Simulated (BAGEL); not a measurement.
**C2H4OSe (SMILES [SeH]C1CO1): HF/6-31G(d) (density fitting with qzvpp-jkfit, spherical functions)**

What is the vertical ionisation energy of C2H4OSe at HF/6-31G* (density fitting with qzvpp-jkfit, spherical functions)? 

Program for the calculation: BAGEL 1.2.2.

3 further runs of the same task are left out: 3 that didn't finish. Runs told in other sessions of the task aren't counted.

**1. The structure to begin with**

C2H4OSe: 8 atoms, total charge 0, spin state singlet. As SMILES, `[SeH]C1CO1`. The coordinates come from a PBE0-D4/def2-TZVP relaxation. This is one conformer, not always the lowest.

Bond lengths: Se1–C2 1.940 Å, C2–C3 1.458 Å, C2–O4 1.400 Å, C3–O4 1.424 Å, Se1–H5 1.470 Å, C2–H6 1.087 Å, C3–H7 1.087 Å, C3–H8 1.086 Å. Some angles: Se1–C2–C3 121.2°, Se1–C2–O4 113.7°, C3–C2–O4 59.7°, C2–C3–O4 58.1°, C2–O4–C3 62.1°, Se1–C2–H6 114.1°, C3–C2–H6 120.4°, O4–C2–H6 115.6°, C2–Se1–H5 93.9°, C2–C3–H7 119.6°.

**2. A single-point energy at HF/6-31G(d) (density fitting with qzvpp-jkfit, spherical functions)**

File calc.json:

```json
{ "bagel" : [

{
  "title" : "molecule",
  "basis" : "6-31gs.json",
  "df_basis" : "qzvpp-jkfit",
  "angstrom" : "true",
  "geometry" : [
    { "atom" : "Se", "xyz" : [   -0.171200,    0.715600,    1.828300 ] },
    { "atom" : "C", "xyz" : [   -0.389800,    0.323200,   -0.058900 ] },
    { "atom" : "C", "xyz" : [    0.648500,   -0.370400,   -0.811200 ] },
    { "atom" : "O", "xyz" : [    0.480300,    1.041500,   -0.888300 ] },
    { "atom" : "H", "xyz" : [   -0.973700,   -0.436300,    2.263100 ] },
    { "atom" : "H", "xyz" : [   -1.425000,    0.284600,   -0.386800 ] },
    { "atom" : "H", "xyz" : [    0.383900,   -0.912300,   -1.715700 ] },
    { "atom" : "H", "xyz" : [    1.539000,   -0.702800,   -0.286500 ] }
  ]
},
{
  "title" : "hf"
},
{
  "title" : "print",
  "file" : "orbitals.molden",
  "orbitals" : "true"
}

]}
```

The basis set 6-31G* is read from a file made from the Basis Set Exchange's data (not shown).

The run is started by

```bash
$ BAGEL_NUM_THREADS=1 BAGEL calc.json > calc.out
```

Log:

```text
* using 1 threads per process

  ===============================================================
  ===============================================================

  *** Geometry ***

  { "atom" : "Se", "xyz" : [     -0.323521,      1.352288,      3.454986 ] },
  { "atom" : "C", "xyz" : [     -0.736615,      0.610759,     -0.111305 ] },
  { "atom" : "C", "xyz" : [      1.225487,     -0.699955,     -1.532946 ] },
  { "atom" : "O", "xyz" : [      0.907635,      1.968150,     -1.678644 ] },
  { "atom" : "H", "xyz" : [     -1.840026,     -0.824488,      4.276639 ] },
  { "atom" : "H", "xyz" : [     -2.692860,      0.537816,     -0.730946 ] },
  { "atom" : "H", "xyz" : [      0.725466,     -1.723997,     -3.242203 ] },
  { "atom" : "H", "xyz" : [      2.908289,     -1.328100,     -0.541407 ] },

  Number of auxiliary basis functions:      565

  Since a DF basis is specified, we compute 2- and 3-index integrals:
    o Being stored without compression. Storage requirement is 0.030 GB

  Number of basis functions:       82
  Number of electrons      :       58

    * METHOD: MOLECULE                             0.60

  *** RHF ***

  === Nuclear Repulsion ===
   245.3650545827

      * DIIS with orbital gradients will be used.

  === RHF iteration (6-31gs.json) ===
      0      -2552.25333687          0.01612340           0.16
      1      -2552.34587550          0.01052014           0.15
      2      -2552.39216592          0.00174412           0.15
      3      -2552.39417640          0.00046772           0.15
      4      -2552.39428727          0.00012091           0.15
      5      -2552.39430390          0.00003250           0.15
      6      -2552.39430563          0.00001100           0.15
      7      -2552.39430579          0.00000285           0.15
      8      -2552.39430580          0.00000081           0.15
      9      -2552.39430580          0.00000034           0.15
     10      -2552.39430580          0.00000009           0.15
     11      -2552.39430580          0.00000004           0.15
     12      -2552.39430580          0.00000001           0.15
     13      -2552.39430580          0.00000001           0.15
    * SCF iteration converged.

    * Permanent dipole moment:
           (    0.372763,     1.090508,     0.089052) a.u.

    * METHOD: HF                                   2.52

    * METHOD: PRINT                                0.02

  ===============================================================
```

Wall time 3.3 s (1 thread of Arm Neoverse N1, shared host); peak memory 0.14 GiB.

**3. The doublet cation, same level**

File input.json:

```json
{ "bagel" : [

{
  "title" : "molecule",
  "basis" : "6-31gs.json",
  "df_basis" : "qzvpp-jkfit",
  "angstrom" : true,
  "geometry" : [
    { "atom" : "Se", "xyz" : [      -0.171200,       0.715600,       1.828300 ] },
    { "atom" : "C", "xyz" : [      -0.389800,       0.323200,      -0.058900 ] },
    { "atom" : "C", "xyz" : [       0.648500,      -0.370400,      -0.811200 ] },
    { "atom" : "O", "xyz" : [       0.480300,       1.041500,      -0.888300 ] },
    { "atom" : "H", "xyz" : [      -0.973700,      -0.436300,       2.263100 ] },
    { "atom" : "H", "xyz" : [      -1.425000,       0.284600,      -0.386800 ] },
    { "atom" : "H", "xyz" : [       0.383900,      -0.912300,      -1.715700 ] },
    { "atom" : "H", "xyz" : [       1.539000,      -0.702800,      -0.286500 ] }
  ]
},

{ "title" : "uhf", "charge" : 1, "nopen" : 1 },

{ "title" : "print", "file" : "orbitals.molden", "orbitals" : true }

]}
```

The basis set 6-31G* is read from a file made from the Basis Set Exchange's data (not shown).

The run is started by

```bash
$ BAGEL_NUM_THREADS=1 BAGEL input.json > input.out
```

Log:

```text
* using 1 threads per process

  ===============================================================
  ===============================================================

  *** Geometry ***

  { "atom" : "Se", "xyz" : [     -0.323521,      1.352288,      3.454986 ] },
  { "atom" : "C", "xyz" : [     -0.736615,      0.610759,     -0.111305 ] },
  { "atom" : "C", "xyz" : [      1.225487,     -0.699955,     -1.532946 ] },
  { "atom" : "O", "xyz" : [      0.907635,      1.968150,     -1.678644 ] },
  { "atom" : "H", "xyz" : [     -1.840026,     -0.824488,      4.276639 ] },
  { "atom" : "H", "xyz" : [     -2.692860,      0.537816,     -0.730946 ] },
  { "atom" : "H", "xyz" : [      0.725466,     -1.723997,     -3.242203 ] },
  { "atom" : "H", "xyz" : [      2.908289,     -1.328100,     -0.541407 ] },

  Number of auxiliary basis functions:      565

  Since a DF basis is specified, we compute 2- and 3-index integrals:
    o Being stored without compression. Storage requirement is 0.030 GB

  Number of basis functions:       82
  Number of electrons      :       58

    * METHOD: MOLECULE                             0.60

  *** Open-shell HF ***

  === Nuclear Repulsion ===
   245.3650545827

      * DIIS with orbital gradients will be used.

  === UHF iteration (6-31gs.json) ===
      0      -2551.92848663          0.03297292           0.30
      1      -2552.02628075          0.02310667           0.30
      2      -2552.05747644          0.01736124           0.30
      3      -2552.09066787          0.00149121           0.30
      4      -2552.09264027          0.00054869           0.29
      5      -2552.09301309          0.00027634           0.30
      6      -2552.09312849          0.00007330           0.30
      7      -2552.09314008          0.00002939           0.30
      8      -2552.09314399          0.00001216           0.30
      9      -2552.09314524          0.00000626           0.30
     10      -2552.09314580          0.00000368           0.30
     11      -2552.09314604          0.00000199           0.29
     12      -2552.09314610          0.00000122           0.30
     13      -2552.09314612          0.00000074           0.30
     14      -2552.09314613          0.00000037           0.29
     15      -2552.09314613          0.00000019           0.30
     16      -2552.09314613          0.00000009           0.30
     17      -2552.09314613          0.00000005           0.29
     18      -2552.09314613          0.00000003           0.30
     19      -2552.09314613          0.00000002           0.30
     20      -2552.09314613          0.00000001           0.30
     21      -2552.09314613          0.00000001           0.31
    * SCF iteration converged.

    * S^2 (UHF) is 0.7634

    * Permanent dipole moment:
           (    0.634741,     1.160814,    -0.763642) a.u.

    * METHOD: UHF                                  6.96

    * METHOD: PRINT                                0.02

  ===============================================================
```

Wall time 7.8 s (1 thread of Arm Neoverse N1, shared host); peak memory 0.14 GiB.

**4. What came out**

Level: HF/6-31G* (density fitting with qzvpp-jkfit, spherical functions).

```
                                          quantity           value
                     singlet C2H4OSe: total energy  -2552.39431 Eh
                    singlet C2H4OSe: dipole moment          2.94 D
                      singlet C2H4OSe: HOMO energy        -9.37 eV
                      singlet C2H4OSe: LUMO energy         3.70 eV
                    singlet C2H4OSe: HOMO–LUMO gap        13.08 eV
                      doublet cation: total energy  -2552.09315 Eh
                              doublet cation: ⟨S²⟩           0.763
vertical ionisation energy (to the doublet cation)        8.195 eV
```

The vertical ionisation energy comes to 8.19 eV (189 kcal/mol). The negative HOMO energy of the first species, 9.37 eV, lies 1.18 eV above that difference.
